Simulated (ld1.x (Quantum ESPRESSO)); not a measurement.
**How the radius of the model core shapes a PAW potential for Sc**

Aim: generate and test one potential in full, then change the radius of the model core and see what happens to hardness, ghosts and transferability.

The numbers are computed with ld1.x (Quantum ESPRESSO) 7.5 (PBE, scalar-relativistic, spin-unpolarised reference atom).

6 further runs of the same task are left out: 6 set aside as unsound or not needed.

## (1) Starting point

The settings as typed:

| Property | Result |
| --- | --- |
| element | scandium (Sc, Z = 21) |
| type | PAW |
| frozen core | [Ar] |
| valence charge | 3 |
| reference configuration | 3d1 4s2 4p0 |
| partial waves | 4s (bound): rcut 2.30, rcutus 3.10 bohr; 4s channel at 2.8 Ry: rcut 2.30, rcutus 3.10 bohr; 4p (bound, empty): rcut 3.40, rcutus 4.05 bohr; 4p channel at 2.85 Ry: rcut 3.40, rcutus 4.05 bohr; 3d (bound): rcut 2.30, rcutus 2.75 bohr; 3d channel at 0.75 Ry: rcut 2.30, rcutus 2.75 bohr |
| local potential | all-electron potential smoothed inside 4.00 bohr (lloc = -1) |
| core correction | Bessel-smoothed model core inside 2.68 bohr |
| augmentation charge | BESSEL, radius 2.60 bohr |

An earlier all-electron run gives the scale for the radii.

All-electron outer shells of the reference configuration (PBE, scalar-relativistic, ld1.x):

```
shell  level (eV)  outermost node (bohr)  outermost maximum (bohr)
   3s      -55.04                   0.42                      0.92
   3p      -33.63                   0.39                      0.97
   4s       -4.18                   1.33                      3.14
   3d       -3.23                      –                      1.10
   4p       -1.47                   1.49                      4.03
```

## (2) Generation of the first potential

Sc.in reads:

```
 &input
   title='Sc', zed=21., rel=1, dft='PBE', iswitch=3,
   config='[Ar] 3d1 4s2 4p0',
   nld=3, rlderiv=4.40, eminld=-2.0, emaxld=5.0, deld=0.02
 /
 &inputp
   pseudotype=3, lpaw=.true., tm=.true., lloc=-1, rcloc=4.00,
   nlcc=.true., new_core_ps=.true., rcore=2.68,
   which_augfun='BESSEL', rmatch_augfun=2.60,
   file_pseudopw='Sc.UPF', file_wfcaegen='ae.wfc', file_wfcncgen='nc.wfc', file_beta='beta', file_chi='chi', file_wfcusgen='us.wfc'
 /
6
4S  1  0   2.00   0.00  2.30  3.10  0.0
4S  1  0   0.00   2.80  2.30  3.10  0.0
4P  2  1   0.00   0.00  3.40  4.05  0.0
4P  2  1   0.00   2.85  3.40  4.05  0.0
3D  3  2   1.00   0.00  2.30  2.75  0.0
3D  3  2   0.00   0.75  2.30  2.75  0.0
 &test
   configts(1)='3d1 4s2 4p0'
 /
```

Command:

```console
ld1.x < Sc.in > Sc.out
```

What the program wrote to Sc.out (without the banner and most projector matrices):

```text
     Program LD1 v.7.5
     --------------------------- All-electron run ----------------------------

     Sc
     scalar relativistic calculation

     atomic number is 21.00
     dft =PBE   lsd =0 sic =0 latt =0  beta=0.20 tr2=1.0E-14
     Exchange-correlation= PBE
                           (   1   4   3   4   0   0   0)
     mesh =1173 r(mesh) = 100.03074 a.u. xmin = -7.00 dx = 0.01250
     1 Ry =  13.60569312 eV, c = 137.03599908

     n l     nl                  e(Ry)          e(Ha)          e(eV)
     1 0     1S 1( 2.00)      -323.1935      -161.5967     -4397.2714
     2 0     2S 1( 2.00)       -34.8626       -17.4313      -474.3293
     2 1     2P 1( 6.00)       -28.5366       -14.2683      -388.2602
     3 0     3S 1( 2.00)        -4.0453        -2.0226       -55.0389
     3 1     3P 1( 6.00)        -2.4714        -1.2357       -33.6245
     3 2     3D 1( 1.00)        -0.2376        -0.1188        -3.2333
     4 0     4S 1( 2.00)        -0.3074        -0.1537        -4.1829
     4 1     4P 1( 0.00)        -0.1078        -0.0539        -1.4672

     final scf error:  6.8E-15 reached in  24 iterations

     Etot =   -1528.114898 Ry,    -764.057449 Ha,  -20791.062353 eV

     Ekin =    1539.719939 Ry,     769.859969 Ha,   20948.956985 eV
     Encl =   -3630.004249 Ry,   -1815.002125 Ha,  -49388.723849 eV
     Eh   =     639.917212 Ry,     319.958606 Ha,    8706.517205 eV
     Exc  =     -77.747799 Ry,     -38.873899 Ha,   -1057.812693 eV

     normalization and overlap integrals

     s(1S/1S) =  1.000000  <r> =   0.0730  <r2> =    0.0072  r(max) =   0.0476
     s(2S/2S) =  1.000000  <r> =   0.3435  <r2> =    0.1396  r(max) =   0.2845
     s(2P/2P) =  1.000000  <r> =   0.3077  <r2> =    0.1170  r(max) =   0.2329
     s(3S/3S) =  1.000000  <r> =   1.0748  <r2> =    1.3329  r(max) =   0.9213
     s(3P/3P) =  1.000000  <r> =   1.1685  <r2> =    1.6103  r(max) =   0.9685
     s(3D/3D) =  1.000000  <r> =   1.8688  <r2> =    4.8199  r(max) =   1.0974
     s(4S/4S) =  1.000000  <r> =   3.7207  <r2> =   15.9307  r(max) =   3.1361
     s(4P/4P) =  1.000000  <r> =   5.0669  <r2> =   30.1083  r(max) =   4.0268

     ------------------------ End of All-electron run ------------------------

     --------------------- Generating PAW atomic setup --------------------

      Generating local potential from pseudized AE potential:
      Matching radius rcloc =   4.0000

      Local pseudo, rcloc= 3.977 Estimated cut-off energy=     1.53 Ry

      Computing core charge for nlcc:

       r > 2.70 : true rho core
      Core charge pseudized with two Bessel functions
      Integrated core pseudo-charge :   2.18
      Wfc-us  4S rcutus= 3.097  Estimated cut-off energy=     4.62 Ry
      Wfc-us  4S rcutus= 3.097  Estimated cut-off energy=    11.27 Ry
      Wfc-us  4P rcutus= 4.077  Estimated cut-off energy=     4.51 Ry
      Wfc-us  4P rcutus= 4.077  Estimated cut-off energy=     5.75 Ry
      Wfc-us  3D rcutus= 2.733  Estimated cut-off energy=    15.52 Ry
      Wfc-us  3D rcutus= 2.733  Estimated cut-off energy=    29.02 Ry

     Required augmentation: BESSEL   radius:    2.600000
     Suggested rho cutoff for augmentation:  14.33 Ry

     Estimated PAW energy =  -79.064165 Ryd

     The PAW screened D coefficients
     0.21306     0.14382     0.00000     0.00000     0.00000     0.00000
     0.14382     0.29272     0.00000     0.00000     0.00000     0.00000
     0.00000     0.00000     0.06818     0.05535     0.00000     0.00000
     0.00000     0.00000     0.05535    -0.11653     0.00000     0.00000
     0.00000     0.00000     0.00000     0.00000    -0.79096    -0.96859
     0.00000     0.00000     0.00000     0.00000    -0.96859    -4.16607

     The PAW descreened D coefficients (US)
     0.15361     0.16830     0.00000     0.00000     0.00000     0.00000
     0.16830     0.42871     0.00000     0.00000     0.00000     0.00000
     0.00000     0.00000     0.02780    -0.03225     0.00000     0.00000
     0.00000     0.00000    -0.03225    -0.38855     0.00000     0.00000
     0.00000     0.00000     0.00000     0.00000     0.16071    -0.72248
     0.00000     0.00000     0.00000     0.00000    -0.72248    -4.63873

     ------------------- End of pseudopotential generation -------------------

     [... the all-electron block is printed once more ...]


     Computing logarithmic derivative in   4.42269
     Computing logarithmic derivative in   4.42269
     Computing the partial wave expansion
     R is outside the sphere for l=    0 j= 0.00
     R is outside the sphere for l=    0 j= 0.00
     R is outside the sphere for l=    1 j= 0.00
     R is outside the sphere for l=    1 j= 0.00
     R is outside the sphere for l=    2 j= 0.00
     R is outside the sphere for l=    2 j= 0.00

     ---------------------- Testing the pseudopotential ----------------------

     Sc
     scalar relativistic calculation

     atomic number is 21.00   valence charge is  3.00
     dft = SLA  PW   PBX  PBC   lsd =0 sic =0 latt =0  beta=0.20 tr2=1.0E-14
     mesh =1173 r(mesh) = 100.03074 xmin = -7.00 dx = 0.01250

     n l     nl             e AE (Ry)        e PS (Ry)    De AE-PS (Ry)
     3 2     3D   1( 1.00)       -0.23765       -0.23765        0.00000
     1 0     4S   1( 2.00)       -0.30744       -0.30744        0.00000
     2 1     4P   1( 0.00)       -0.10784       -0.10784        0.00000

     eps = 4.7E-19  iter =  4

     Etot =   -1528.114898 Ry,    -764.057449 Ha,  -20791.062353 eV
     Etotps =   -79.064166 Ry,     -39.532083 Ha,   -1075.722775 eV

     Ekin =       8.714186 Ry,       4.357093 Ha,     118.562537 eV
     Encl =     -12.696462 Ry,      -6.348231 Ha,    -172.744171 eV
     Ehrt =       2.665909 Ry,       1.332955 Ha,      36.271546 eV
     Ecxc =     -77.747799 Ry,     -38.873899 Ha,   -1057.812688 eV
     (Ecc =      -1.452686 Ry,      -0.726343 Ha,     -19.764794 eV)

     ---------------------- End of pseudopotential test ----------------------
```

Run time: 1.1 s. Hardware: 1 thread, shared host. This counts the later configuration tests of the new file too.

Partial waves on a coarse radial grid (AE all-electron, PS pseudo):

```
r (bohr)    4s AE   4s PS    4p AE   4p PS
   0.202   0.1438  0.0424   0.1027  0.0042
   0.405   0.0092  0.0855  -0.0158  0.0167
   0.607  -0.1919  0.1294  -0.1377  0.0367
   0.810  -0.2528  0.1748  -0.1833  0.0637
   1.012  -0.1942  0.2211  -0.1631  0.0960
   1.215  -0.0747  0.2686  -0.1046  0.1326
   1.418   0.0615  0.3165  -0.0292  0.1719
   1.620   0.1897  0.3635   0.0493  0.2121
   1.822   0.2999  0.4088   0.1245  0.2521
   2.025   0.3895  0.4512   0.1933  0.2907
   2.228   0.4581  0.4892   0.2541  0.3268
   2.430   0.5079  0.5212   0.3064  0.3593
   2.632   0.5419  0.5462   0.3510  0.3880
   2.835   0.5625  0.5632   0.3882  0.4128
   3.037   0.5713  0.5713   0.4181  0.4332
   3.240   0.5706  0.5706   0.4413  0.4496
   3.442   0.5619  0.5619   0.4582  0.4620
   3.645   0.5469  0.5469   0.4694  0.4707
   3.847   0.5270  0.5270   0.4755  0.4757
   4.050   0.5036  0.5036   0.4772  0.4772
   4.252   0.4778  0.4778   0.4750  0.4750
   4.455   0.4504  0.4504   0.4696  0.4696
   4.658   0.4223  0.4223   0.4616  0.4616
   4.860   0.3942  0.3942   0.4515  0.4515
   5.062   0.3666  0.3666   0.4398  0.4398
   5.265   0.3396  0.3396   0.4268  0.4268
```

## (3) Testing the new file in other configurations

Sc.test.in reads:

```
 &input
   title='Sc', zed=21., rel=1, dft='PBE', iswitch=2,
   config='[Ar] 3d1 4s2 4p0'
 /
 &test
   file_pseudo='Sc.UPF', nconf=8,
   configts(1)='3d1 4s2 4p0',
   configts(2)='3d1 4s1 4p0',
   configts(3)='3d1 4s0 4p0',
   configts(4)='3d1 4s1.5 4p0',
   configts(5)='3d0 4s2 4p1',
   configts(6)='3d2 4s1 4p0',
   configts(7)='3d1 4s1 4p1',
   configts(8)='3d2 4s0 4p0'
 /
```

Command:

```console
ld1.x < Sc.test.in > Sc.test.out
```

Sc.test.out, the pseudopotential blocks, each with the warnings that came before it:

```text
     ---------------------- Testing the pseudopotential ----------------------

     Sc
     scalar relativistic calculation

     atomic number is 21.00   valence charge is  3.00
     dft =SLA  PW   PBX  PBC   lsd =0 sic =0 latt =0  beta=0.20 tr2=1.0E-14
     mesh =1173 r(mesh) = 100.03074 xmin = -7.00 dx = 0.01250

     n l     nl             e AE (Ry)        e PS (Ry)    De AE-PS (Ry)
     3 2     3D   1( 1.00)       -0.23765       -0.23765        0.00000
     1 0     4S   1( 2.00)       -0.30744       -0.30744        0.00000
     2 1     4P   1( 0.00)       -0.10784       -0.10784        0.00000

     eps = 4.6E-19  iter =  4

     Etot =   -1528.114898 Ry,    -764.057449 Ha,  -20791.062354 eV
     Etotps =   -79.064166 Ry,     -39.532083 Ha,   -1075.722775 eV

     Ekin =       8.714186 Ry,       4.357093 Ha,     118.562537 eV
     Encl =     -12.696462 Ry,      -6.348231 Ha,    -172.744171 eV
     Ehrt =       2.665909 Ry,       1.332955 Ha,      36.271546 eV
     Ecxc =     -77.747799 Ry,     -38.873899 Ha,   -1057.812688 eV
     (Ecc =      -1.452686 Ry,      -0.726343 Ha,     -19.764794 eV)

     ---------------------- End of pseudopotential test ----------------------

     ---------------------- Testing the pseudopotential ----------------------

     Sc
     [...]
     n l     nl             e AE (Ry)        e PS (Ry)    De AE-PS (Ry)
     3 2     3D   1( 1.00)       -0.73259       -0.73386        0.00127
     1 0     4S   1( 1.00)       -0.71496       -0.71543        0.00048
     2 1     4P   1( 0.00)       -0.46454       -0.46514        0.00059

     eps = 3.8E-17  iter =  9

     Etot =   -1527.608007 Ry,    -763.804003 Ha,  -20784.165754 eV
     Etotps =   -78.557085 Ry,     -39.278542 Ha,   -1068.823587 eV
     dEtot_ae =       0.506891 Ry
     dEtot_ps =       0.507081 Ry,   Delta E=      -0.000190 Ry

     [...]
     ---------------------- End of pseudopotential test ----------------------

     Warning: n=3, l=2 expected 0 nodes, found 1
     ---------------------- Testing the pseudopotential ----------------------

     Sc
     [...]
     n l     nl             e AE (Ry)        e PS (Ry)    De AE-PS (Ry)
     3 2     3D   1( 1.00)       -1.31651       -1.32812        0.01161  !
     1 0     4S   1( 0.00)       -1.16788       -1.17121        0.00333
     2 1     4P   1( 0.00)       -0.86361       -0.86782        0.00421

     eps = 5.7E-15  iter = 16

     Etot =   -1526.669560 Ry,    -763.334780 Ha,  -20771.397535 eV
     Etotps =   -77.617066 Ry,     -38.808533 Ha,   -1056.033983 eV
     dEtot_ae =       1.445338 Ry
     dEtot_ps =       1.447100 Ry,   Delta E=      -0.001762 Ry

     [...]
     ---------------------- End of pseudopotential test ----------------------

     ---------------------- Testing the pseudopotential ----------------------

     Sc
     [...]
     n l     nl             e AE (Ry)        e PS (Ry)    De AE-PS (Ry)
     3 2     3D   1( 1.00)       -0.47295       -0.47300        0.00005
     1 0     4S   1( 1.50)       -0.50481       -0.50492        0.00011
     2 1     4P   1( 0.00)       -0.27901       -0.27914        0.00013

     eps = 7.0E-17  iter =  9

     Etot =   -1527.912469 Ry,    -763.956235 Ha,  -20788.308178 eV
     Etotps =   -78.861698 Ry,     -39.430849 Ha,   -1072.968059 eV
     dEtot_ae =       0.202428 Ry
     dEtot_ps =       0.202468 Ry,   Delta E=      -0.000040 Ry

     [...]
     ---------------------- End of pseudopotential test ----------------------
```

4 tests gave no usable energy difference (3d0 4s2 4p1; 3d2 4s1 4p0; 3d1 4s1 4p1; 3d2 4s0 4p0); the test run stopped with "negative rho".

Energies count from the reference configuration 3d1 4s2 4p0; the error is all-electron less pseudo. A star marks tests that logged a warning.

```tsv
valence configuration	charge	ΔE all-electron (eV)	error AE − PS (meV)
3d1 4s1 4p0	+1	6.897	-2.6
3d1 4s0 4p0 *	+2	19.665	-24
3d1 4s1.5 4p0	+0.5	2.754	-0.5
```

[end of part 1 of 2]
